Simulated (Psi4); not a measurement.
# C2H3BrO (acetyl bromide) at MP3/6-31G(d) (spherical functions), part 2 of 2

Psi4 1.11. Earlier steps stand in the parts before.

## Step 3: The doublet cation

The input, c2h3bro.json:

```json
{
 "schema_name": "qcschema_input",
 "schema_version": 1,
 "molecule": {
  "schema_name": "qcschema_molecule",
  "schema_version": 2,
  "symbols": ["C", "C", "O", "Br", "H", "H", "H"],
  "geometry": [0.59945892, 1.1129542, 0.42258056, -0.65426098, -1.38214569, 0.06117043, -1.15178807, -2.90877983, 1.59632725, -1.4966253, -1.98863439, -3.52774073, 1.03377468, 1.37623084, 2.41781009, -0.64868629, 2.60719844, -0.2560201, 2.31816483, 1.18315753, -0.7141275],
  "molecular_charge": 1,
  "molecular_multiplicity": 2,
  "fix_symmetry": "c1",
  "fix_com": true,
  "fix_orientation": true
 },
 "driver": "energy",
 "model": {
  "method": "mp3",
  "basis": "6-31G*"
 },
 "keywords": {
  "reference": "uhf",
  "puream": true,
  "e_convergence": 1e-09,
  "d_convergence": 1e-08,
  "scf_type": "pk",
  "num_frozen_docc": 12,
  "maxiter": 100,
  "mp_type": "conv"
 }
}
```

Run with:

```
$ psi4 --qcschema c2h3bro.json -n 1 --memory 1600MB
```

stdout:

```text
Psi4 1.11 release

   => Loading Basis Set <=

    Name: 6-31G*
    Role: ORBITAL
    Keyword: BASIS

         ---------------------------------------------------------
                                   SCF
                              UHF Reference
                        1 Threads,   1525 MiB Core
         ---------------------------------------------------------

  ==> Geometry <==

    Molecular point group: c1
    Full point group: C1

    Geometry (in Bohr), charge = 1, multiplicity = 2:

       Center              X                  Y                   Z               Mass
    ------------   -----------------  -----------------  -----------------  -----------------
         C            0.599458920000     1.112954200000     0.422580560000    12.000000000000
         C           -0.654260980000    -1.382145690000     0.061170430000    12.000000000000
         O           -1.151788070000    -2.908779830000     1.596327250000    15.994914619570
         BR          -1.496625300000    -1.988634390000    -3.527740730000    78.918337600000
         H            1.033774680000     1.376230840000     2.417810090000     1.007825032230
         H           -0.648686290000     2.607198440000    -0.256020100000     1.007825032230
         H            2.318164830000     1.183157530000    -0.714127500000     1.007825032230

  Running in c1 symmetry.

  Rotational constants: A =      0.25763  B =      0.03978  C =      0.03468 [cm^-1]
  Rotational constants: A =   7723.54780  B =   1192.67345  C =   1039.75873 [MHz]
  Nuclear repulsion =  229.004579660517550

  Charge       = 1
  Multiplicity = 2
  Electrons    = 57
  Nalpha       = 29
  Nbeta        = 28

  ==> Algorithm <==

  SCF Algorithm Type is PK.
  DIIS enabled.
  MOM disabled.
  Fractional occupation disabled.
  Guess Type is SAD.
  Energy threshold   = 1.00e-09
  Density threshold  = 1.00e-08
  Integral threshold = 1.00e-12

  ==> Primary Basis <==

  Basis Set: 6-31G*
    Blend: 6-31G*
    Number of shells: 36
    Number of basis functions: 80
    Number of Cartesian functions: 86
    Spherical Harmonics?: true
    Max angular momentum: 2

  ==> Integral Setup <==

  Using in-core PK algorithm.
   Calculation information:
      Number of atoms:                   7
      Number of AO shells:              36
      Number of primitives:            100
      Number of atomic orbitals:        86
      Number of basis functions:        80

      Integral cutoff                 1.00e-12
      Number of threads:                 1

  Performing in-core PK
  Using 10500840 doubles for integral storage.
  We computed 198758 shell quartets total.
  Whereas there are 222111 unique shell quartets.

  ==> DiskJK: Disk-Based J/K Matrices <==

    J tasked:                  Yes
    K tasked:                  Yes
    wK tasked:                  No
    Memory [MiB]:             1144
    Schwarz Cutoff:          1E-12

  Minimum eigenvalue in the overlap matrix is 6.6173781896E-03.
  Reciprocal condition number of the overlap matrix is 1.3826657632E-03.
    Using symmetric orthogonalization.

  ==> Pre-Iterations <==

  SCF Guess: Superposition of Atomic Densities via on-the-fly atomic UHF (no occupation information).

   -------------------------
    Irrep   Nso     Nmo
   -------------------------
     A         80      80
   -------------------------
    Total      80      80
   -------------------------

  ==> Iterations <==

                        Total Energy        Delta E     RMS |[F,P]|

   @UHF iter SAD: -2722.03604419664134   -2.72204e+03   0.00000e+00
   @UHF iter   1: -2723.78449057435409   -1.74845e+00   1.47012e-02 ADIIS/DIIS
   @UHF iter   2: -2723.98200518553995   -1.97515e-01   8.16264e-03 ADIIS/DIIS
   @UHF iter   3: -2724.08034083027769   -9.83356e-02   1.15509e-03 ADIIS/DIIS
   @UHF iter   4: -2724.08830844172508   -7.96761e-03   7.11397e-04 ADIIS/DIIS
   @UHF iter   5: -2724.09259290608225   -4.28446e-03   3.27728e-04 ADIIS/DIIS
   @UHF iter   6: -2724.09457065750712   -1.97775e-03   1.91074e-04 ADIIS/DIIS
   @UHF iter   7: -2724.09523081919633   -6.60162e-04   7.66766e-05 DIIS
   @UHF iter   8: -2724.09535105326177   -1.20234e-04   3.41385e-05 DIIS
   @UHF iter   9: -2724.09537446742388   -2.34142e-05   1.77088e-05 DIIS
   @UHF iter  10: -2724.09538129053271   -6.82311e-06   9.00561e-06 DIIS
   @UHF iter  11: -2724.09538321742821   -1.92690e-06   4.42445e-06 DIIS
   @UHF iter  12: -2724.09538369842403   -4.80996e-07   1.98763e-06 DIIS
   @UHF iter  13: -2724.09538379854484   -1.00121e-07   1.10835e-06 DIIS
   @UHF iter  14: -2724.09538383640438   -3.78595e-08   6.51803e-07 DIIS
   @UHF iter  15: -2724.09538385426322   -1.78588e-08   3.09258e-07 DIIS
   @UHF iter  16: -2724.09538385743963   -3.17641e-09   1.66831e-07 DIIS
   @UHF iter  17: -2724.09538385814585   -7.06223e-10   1.05909e-07 DIIS
   @UHF iter  18: -2724.09538385847918   -3.33330e-10   5.64148e-08 DIIS
   @UHF iter  19: -2724.09538385856786   -8.86757e-11   2.94736e-08 DIIS
   @UHF iter  20: -2724.09538385859514   -2.72848e-11   1.52921e-08 DIIS
   @UHF iter  21: -2724.09538385859832   -3.18323e-12   6.95063e-09 DIIS
  Energy and wave function converged.

  ==> Post-Iterations <==

   @Spin Contamination Metric:   6.830066210E-02
   @S^2 Expected:                7.500000000E-01
   @S^2 Observed:                8.183006621E-01
   @S   Expected:                5.000000000E-01
   @S   Observed:                5.000000000E-01

    Orbital Energies [Eh]
    ---------------------

    Alpha Occupied:

       1A   -490.284448     2A    -65.461881     3A    -58.823010
       4A    -58.818386     5A    -58.818266     6A    -21.018365
       7A    -11.684182     8A    -11.490789     9A    -10.121215
      10A     -7.740451    11A     -7.721869    12A     -7.721378
      13A     -3.458160    14A     -3.452274    15A     -3.451549
      16A     -3.435201    17A     -3.435194    18A     -1.856047
      19A     -1.334709    20A     -1.258759    21A     -1.099054
      22A     -1.047047    23A     -0.967795    24A     -0.935339
      25A     -0.822454    26A     -0.814853    27A     -0.747751
      28A     -0.669732    29A     -0.664396

    Alpha Virtual:

      30A     -0.144953    31A     -0.103514    32A      0.040190
      33A      0.084854    34A      0.101996    35A      0.150051
      36A      0.179077    37A      0.214892    38A      0.272521
      39A      0.286647    40A      0.301541    41A      0.450468
      42A      0.465563    43A      0.520773    44A      0.536227
      45A      0.587895    46A      0.623813    47A      0.659157
      48A      0.668533    49A      0.701162    50A      0.784838
      51A      0.805171    52A      0.862595    53A      0.879671
      54A      0.890852    55A      0.972327    56A      0.983955
      57A      0.995044    58A      1.031376    59A      1.295753
      60A      1.371526    61A      1.499747    62A      1.617506
      63A      1.655051    64A      1.776394    65A      1.781277
      66A      1.835144    67A      2.066470    68A      2.089087
      69A      2.248931    70A      2.379566    71A      2.409996
      72A      2.618481    73A      2.628107    74A      2.894977
      75A      3.025871    76A      5.056582    77A      5.066695
      78A      5.094295    79A      5.165506    80A      5.288834

    Beta Occupied:

       1A   -490.282933     2A    -65.461186     3A    -58.818871
       4A    -58.817997     5A    -58.817604     6A    -20.976415
       7A    -11.695565     8A    -11.487306     9A    -10.118413
      10A     -7.729572    11A     -7.721378    12A     -7.720405
      13A     -3.454189    14A     -3.449176    15A     -3.448340
      16A     -3.435110    17A     -3.435096    18A     -1.750162
      19A     -1.309659    20A     -1.229240    21A     -1.053357
      22A     -0.924539    23A     -0.923433    24A     -0.870134
      25A     -0.802410    26A     -0.784543    27A     -0.662420
      28A     -0.657381

    Beta Virtual:

      29A     -0.271489    30A     -0.147197    31A     -0.072571
      32A      0.042804    33A      0.087825    34A      0.103144
      35A      0.163644    36A      0.189393    37A      0.223100
      38A      0.288659    39A      0.297683    40A      0.306180
      41A      0.460454    42A      0.488654    43A      0.526583
      44A      0.539497    45A      0.589080    46A      0.636814
      47A      0.670007    48A      0.673856    49A      0.714610
      50A      0.791944    51A      0.818783    52A      0.866953
      53A      0.897344    54A      0.910987    55A      0.987485
      56A      0.998470    57A      0.998695    58A      1.118630
      59A      1.303560    60A      1.373682    61A      1.508329
      62A      1.658240    63A      1.686344    64A      1.818077
      65A      1.824826    66A      1.859368    67A      2.084009
      68A      2.096798    69A      2.253457    70A      2.383456
      71A      2.429877    72A      2.622327    73A      2.630781
      74A      2.913818    75A      3.043747    76A      5.057673
      77A      5.067613    78A      5.100147    79A      5.171807
      80A      5.296032

    Final Occupation by Irrep:
              A
    DOCC [    28 ]
    SOCC [     1 ]
    NA   [    29 ]
    NB   [    28 ]

  @UHF Final Energy: -2724.09538385859832

   => Energetics <=

    Nuclear Repulsion Energy =            229.0045796605175497
    One-Electron Energy =               -4229.2085387027591423
    Two-Electron Energy =                1276.1085751836430973
    Total Energy =                      -2724.0953838585983249

  UHF NO Occupations:
  HONO-2 :   27  A 1.9932777
  HONO-1 :   28  A 1.9756980
  HONO-0 :   29  A 1.0000000
  LUNO+0 :   30  A 0.0243020
  LUNO+1 :   31  A 0.0067223
  LUNO+2 :   32  A 0.0013498
  LUNO+3 :   33  A 0.0012446

Computation Completed

Properties will be evaluated at   0.000000,   0.000000,   0.000000 [a0]

Properties computed using the SCF density matrix

 Multipole Moments:

 ------------------------------------------------------------------------------------
     Multipole            Electronic (a.u.)      Nuclear  (a.u.)        Total (a.u.)
 ------------------------------------------------------------------------------------

 L = 1.  Multiply by 2.5417464519 to convert [e a0] to [Debye]
 Dipole X            :         58.8294167          -59.2217492           -0.3923325
 Dipole Y            :         88.7019627          -89.3210044           -0.6190417
 Dipole Z            :        105.7313719         -106.3501391           -0.6187672
 Magnitude           :                                                    0.9591717

 ------------------------------------------------------------------------------------

	total time  =          4 seconds =       0.07 minutes
 MINTS: Wrapper to libmints.

   Calculation information:
      Number of threads:                 1
      Number of atoms:                   7
      Number of AO shells:              36
      Number of SO shells:              36
      Number of primitives:            100
      Number of atomic orbitals:        86
      Number of basis functions:        80

      Number of irreps:                  1
      Integral cutoff                 1.00e-12
      Number of functions per irrep: [  80 ]

 OEINTS: Overlap, kinetic, potential, dipole, and quadrupole integrals
         stored in file 35.

      Computing two-electron integrals...done
      Computed 4593822 non-zero two-electron integrals.
        Stored in file 33.

  Module OCC Options:
  ----------------------------------------------------------------------------
  ACTIVE                        => (empty)
  BASIS_RELATIVISTIC            => (empty)
  BENCH                         => (empty)
  CACHELEVEL                    => (empty)
  CCL_ENERGY                    => (empty)
  CC_MAXITER                    => (empty)
  CC_TYPE                       => (empty)
  CEPA_OS_SCALE                 => (empty)
  CEPA_SOS_SCALE                => (empty)
  CEPA_SS_SCALE                 => (empty)
  CEPA_TYPE                     => (empty)
  CI_TYPE                       => (empty)
  CUBEPROP_BASIS_FUNCTIONS      => (empty)
  CUBEPROP_FILEPATH             => (empty)
  CUBEPROP_ISOCONTOUR_THRESHOLD => (empty)
  CUBEPROP_ORBITALS             => (empty)
  CUBEPROP_TASKS                => (empty)
  CUBIC_BASIS_TOLERANCE         => (empty)
  CUBIC_BLOCK_MAX_POINTS        => (empty)
  CUBIC_GRID_OVERAGE            => (empty)
  CUBIC_GRID_SPACING            => (empty)
  CUTOFF                        => (empty)
  DDX                           => (empty)
  DEBUG                         => (empty)
  DERTYPE                       => (empty)
  DF_BASIS_CC                   => (empty)
  DIE_IF_NOT_CONVERGED          => (empty)
  DIIS_MAX_VECS                 => (empty)
  DIIS_MIN_VECS                 => (empty)
  DKH_ORDER                     => (empty)
  DOCC                          => (empty)
  DO_DIIS                       => (empty)
  DO_LEVEL_SHIFT                => (empty)
  DO_SCS                        => (empty)
  DO_SOS                        => (empty)
  E3_SCALE                      => (empty)
  EA_POLES                      => (empty)
  EKT_EA                        => (empty)
  EKT_IP                        => (empty)
  EP_EA_POLES                   => (empty)
  EP_IP_POLES                   => (empty)
  EP_MAXITER                    => (empty)
  EXTERNAL_POTENTIAL_SYMMETRY   => (empty)
  E_CONVERGENCE                 => 1e-09           !
  FREEZE_CORE                   => (empty)
  FREEZE_CORE_POLICY            => (empty)
  FROZEN_DOCC                   => (empty)
  FROZEN_UOCC                   => (empty)
  INTEGRAL_PACKAGE              => (empty)
  IP_POLES                      => (empty)
  LEVEL_SHIFT                   => (empty)
  LITERAL_CFOUR                 => (empty)
  LS_THC_BASIS_TOLERANCE        => (empty)
  LS_THC_DF                     => (empty)
  LS_THC_PRUNING_SCHEME         => (empty)
  LS_THC_RADIAL_POINTS          => (empty)
  LS_THC_SPHERICAL_POINTS       => (empty)
  LS_THC_S_EPSILON              => (empty)
  LS_THC_WEIGHTS_TOLERANCE      => (empty)
  MAT_NUM_COLUMN_PRINT          => (empty)
  MAX_MOGRAD_CONVERGENCE        => (empty)
  MAX_RADIAL_MOMENT             => (empty)
  MBIS_D_CONVERGENCE            => (empty)
  MBIS_MAXITER                  => (empty)
  MBIS_PRUNING_SCHEME           => (empty)
  MBIS_RADIAL_POINTS            => (empty)
  MBIS_SPHERICAL_POINTS         => (empty)
  MOGRAD_DAMPING                => (empty)
  MOLDEN_WITH_VIRTUAL           => (empty)
  MO_MAXITER                    => (empty)
  MO_READ                       => (empty)
  MO_STEP_MAX                   => (empty)
  MO_WRITE                      => (empty)
  MP2_OS_SCALE                  => (empty)
  MP2_SOS_SCALE                 => (empty)
  MP2_SOS_SCALE2                => (empty)
  MP2_SS_SCALE                  => (empty)
  MP2_TYPE                      => (empty)
  MP_TYPE                       => CONV            !
  NAT_ORBS                      => (empty)
  NUM_FROZEN_DOCC               => 12              !
  NUM_FROZEN_UOCC               => (empty)
  NUM_GPUS                      => (empty)
  OCC_ORBS_PRINT                => (empty)
  OEPROP                        => (empty)
  OPT_METHOD                    => (empty)
  ORBITAL_OPTIMIZER_PACKAGE     => (empty)
  ORB_OPT                       => FALSE           !
  ORB_RESP_SOLVER               => (empty)
  ORTH_TYPE                     => (empty)
  OS_SCALE                      => (empty)
  PARENT_SYMMETRY               => (empty)
  PCG_BETA_TYPE                 => (empty)
  PCG_CONVERGENCE               => (empty)
  PCG_MAXITER                   => (empty)
  PCM                           => (empty)
  PE                            => (empty)
  PRINT                         => (empty)
  PRINT_NOONS                   => (empty)
  PROPERTIES                    => (empty)
  PROPERTIES_ORIGIN             => (empty)
  PUREAM                        => TRUE            !
  QC_MODULE                     => (empty)
  RAS1                          => (empty)
  RAS2                          => (empty)
  RAS3                          => (empty)
  RAS4                          => (empty)
  RELATIVISTIC                  => (empty)
  RELAXED                       => (empty)
  REMP_A                        => (empty)
  RESTRICTED_DOCC               => (empty)
  RESTRICTED_UOCC               => (empty)
  RMS_MOGRAD_CONVERGENCE        => (empty)
  R_CONVERGENCE                 => (empty)
  SCF_TYPE                      => PK              !
  SCREENING                     => (empty)
  SCS_TYPE                      => (empty)
  SOCC                          => (empty)
  SOS_TYPE                      => (empty)
  SPIN_SCALE_TYPE               => NONE            !
  SS_SCALE                      => (empty)
  SYMMETRIZE                    => (empty)
  TPDM_ABCD_TYPE                => (empty)
  WFN                           => (empty)
  WFN_TYPE                      => OMP3            !
  WRITER_FILE_LABEL             => (empty)
  ZORA_BASIS_TOLERANCE          => (empty)
  ZORA_NR_DEBUG                 => (empty)
  ZORA_PRUNING_SCHEME           => (empty)
  ZORA_RADIAL_POINTS            => (empty)
  ZORA_SPHERICAL_POINTS         => (empty)

 ==============================================================================
 ==============================================================================
 ==============================================================================

                             MP3

 ==============================================================================
 ==============================================================================
 ==============================================================================

	MO spaces per irreps...

	IRREP   FC   AOCC  BOCC  AVIR    BVIR  FV
	==========================================
	   A    12    17    16    51     52     0
	==========================================

	Computing MP2 energy using SCF MOs (Canonical MP2)...
	==============================================================================
	Nuclear Repulsion Energy (a.u.)    :   229.00457966051755
	SCF Energy (a.u.)                  : -2724.09538385859832
	REF Energy (a.u.)                  : -2724.09538385859832
	Alpha-Alpha Contribution (a.u.)    :    -0.09245881751107
	Alpha-Beta Contribution (a.u.)     :    -0.45168123479373
	Beta-Beta Contribution (a.u.)      :    -0.08777594544599
	Scaled_SS Correlation Energy (a.u.):    -0.06007825431902
	Scaled_OS Correlation Energy (a.u.):    -0.54201748175248
	SCS-MP2 Total Energy (a.u.)        : -2724.69747959466986
	SOS-MP2 Total Energy (a.u.)        : -2724.68256946383008
	SCSN-MP2 Total Energy (a.u.)       : -2724.41259704140248
	SCS-MP2-VDW Total Energy (a.u.)    : -2724.76365322061292
	SOS-PI-MP2 Total Energy (a.u.)     : -2724.72773758730955
	MP2 Correlation Energy (a.u.)      :    -0.63191599775080
	MP2 Total Energy (a.u.)            : -2724.72729985634896
	==============================================================================

	Computing MP3 energy using SCF MOs (Canonical MP3)...
	==============================================================================
	Nuclear Repulsion Energy (a.u.)    :   229.00457966051755
	SCF Energy (a.u.)                  : -2724.09538385859832
	REF Energy (a.u.)                  : -2724.09538385859832
	Alpha-Alpha Contribution (a.u.)    :    -0.08639185545523
	Alpha-Beta Contribution (a.u.)     :    -0.48101096762400
	Beta-Beta Contribution (a.u.)      :    -0.08201801006212
	MP2.5 Correlation Energy (a.u.)    :    -0.64066841544604
	MP2.5 Total Energy (a.u.)          : -2724.73605227404460
	SCS-MP3 Total Energy (a.u.)        : -2724.70185580351745
	3rd Order Energy (a.u.)            :    -0.01750483539081
	MP3 Correlation Energy (a.u.)      :    -0.64942083314135
	MP3 Total Energy (a.u.)            : -2724.74480469173977
	==============================================================================

	total time  =         10 seconds =       0.17 minutes

    Psi4 run time: 0:00:16.08
```

The result, in JSON:

```text
{
 "driver": "energy",
 "model": {
  "method": "mp3",
  "basis": "6-31G*"
 },
 "success": true,
 "return_result": -2724.74480469174,
 "properties": {
  "calcinfo_nbasis": 80,
  "calcinfo_nmo": 80,
  "calcinfo_nalpha": 29,
  "calcinfo_nbeta": 28,
  "calcinfo_natom": 7,
  "nuclear_repulsion_energy": 229.00457966051755,
  "return_energy": -2724.74480469174,
  "scf_one_electron_energy": -4229.208538702759,
  "scf_two_electron_energy": 1276.108575183643,
  "scf_dipole_moment": [-0.39233248505519924, -0.6190417466065838, -0.6187671985014163],
  "scf_total_energy": -2724.0953838585983,
  "scf_iterations": 21,
  "mp2_same_spin_correlation_energy": -0.1802347629570617,
  "mp2_opposite_spin_correlation_energy": -0.4516812347937338,
  "mp2_singles_energy": 0.0,
  "mp2_doubles_energy": -0.6319159977507955,
  "mp2_correlation_energy": -0.6319159977506388,
  "mp2_total_energy": -2724.727299856349
 }
}
```

It took 18 s on 1 thread of AMD EPYC 7R43 (Zen 3), shared host; peak memory 0.41 GiB.

## Step 4: Summary of results

This closing draws on all 2 parts.

Level: MP3/6-31G* (spherical functions), 12 core orbitals frozen.

| quantity | value |
| --- | --- |
| singlet C2H3BrO: total energy | -2725.13447 Eh |
| singlet C2H3BrO: HOMO energy (Hartree–Fock orbitals) | -11.42 eV |
| singlet C2H3BrO: LUMO energy (Hartree–Fock orbitals) | 3.52 eV |
| singlet C2H3BrO: HOMO–LUMO gap (Hartree–Fock orbitals) | 14.94 eV |
| singlet C2H3BrO: correlation energy (12 core orbitals frozen) | -687.2 mEh |
| doublet cation: total energy | -2724.74480 Eh |
| doublet cation: HOMO energy (Hartree–Fock orbitals) (highest over α and β) | -17.89 eV |
| doublet cation: LUMO energy (Hartree–Fock orbitals) (lowest over α and β) | -7.39 eV |
| doublet cation: correlation energy (12 core orbitals frozen) | -649.4 mEh |
| doublet cation: ⟨S²⟩ of the reference determinant | 0.818 |
| vertical ionisation energy (to the doublet cation) | 10.603 eV |

What this shows: Removing an electron at fixed nuclei costs 10.60 eV (1023 kJ/mol).
